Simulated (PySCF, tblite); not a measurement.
**ClGeH₄OSi radical: geometry, infrared bands and EPR parameters**

Aim: predict the infrared bands and EPR parameters of ClGeH₄OSi radical (`[SiH3][O][GeH][Cl]`).

The runs use tblite 0.8.0 and PySCF 2.14.0, with density-fitted response routines of our own; the level of theory stands in each step. All values are computed, except where a source is named. Atoms are numbered from 0 throughout.

**1. The starting structure**

8 atoms, charge 0, multiplicity 2; geometry from: force field or distance geometry start.

Bonds of the start (Å): Si0–O1 1.71, O1–Ge2 1.80, Ge2–Cl3 2.18, Si0–H4 1.48, Si0–H5 1.48, Si0–H6 1.48, Ge2–H7 1.54.

**2. Optimising the geometry with GFN2-xTB**

Job settings and geometry (Å):

```
{"job": {"kind": "relax", "xc": "GFN2-xTB", "basis": "xTB"}, "charge": 0, "multiplicity": 2}
Si    -1.186300    -0.495800     0.076500
O      0.422400    -0.854700    -0.364600
Ge     1.406800     0.499200     0.287400
Cl     1.561300     2.053900    -1.234700
H     -1.323900    -0.407100     1.548400
H     -2.081300    -1.565100    -0.411700
H     -1.609500     0.779200    -0.545600
H      2.819600    -0.000100     0.662100
```

On the command line:

```
OMP_NUM_THREADS=1 python probes_run.py task.json out
```

One launch serves the whole session: the jobs run in the order shown.

**Question.** This job is followed by: GFN2-xTB harmonic vibrations, gas phase; UKS B3LYP, def2-TZVP-core on Ge, pcH-1 on Cl H O Si, non-relativistic, mean-field spin-orbit, GIAO. What will the session give for the following? strongest single infrared mode (GFN2-xTB); zero-point energy (GFN2-xTB); g(iso) (B3LYP); ⟨S²⟩; largest a(iso) (averaged by class); potential on the surface of density 0.002 e/bohr³, 1st and 99th percentile.

The runs gave:

| quantity | value |
| --- | --- |
| strongest single infrared mode (GFN2-xTB) | 810 cm⁻¹, 456 km/mol |
| zero-point energy (GFN2-xTB) | 20.4 kcal/mol |
| g(iso) (B3LYP) | 2.00524 |
| ⟨S²⟩ | 0.755 (exact 0.75) |
| largest a(iso) (averaged by class) | 1H on H7, 420.1 MHz |
| potential on the surface of density 0.002 e/bohr³, 1st and 99th percentile | -0.53 V and 1.48 V |

The optimisation took 40 steps and gained 0.738 eV; among the close pairs (by a distance rule), Si0–Ge2 changed most, from 2.785 to 3.321 Å. The frame itself reshapes: Si0···Ge2 goes from 2.79 to 3.32 Å. No mode is imaginary among the 18: a minimum at this level. The strongest single mode, at 810 cm⁻¹, is spread over several atoms, H4, H6, H5, Si0 among them. Unscaled tight-binding wavenumbers are off by several per cent, some by more. Its intensities can rank the bands wrongly. The largest share of the spin, 0.54 e, sits on Ge2. The isotropic g lies 2.9 ppt above the free-electron value. The hyperfine terms hold no scalar relativity, which the heavier nuclei need. These values are for one conformer; the search (at its own cheap level) found 1 more, at 0.05 kcal/mol, and measured spectra average over such forms.

Wall time with 8 atoms in the input: PySCF, 75 s, on one thread of Arm Neoverse V2. Time covers all that its run computed. The hosts were shared with other jobs.
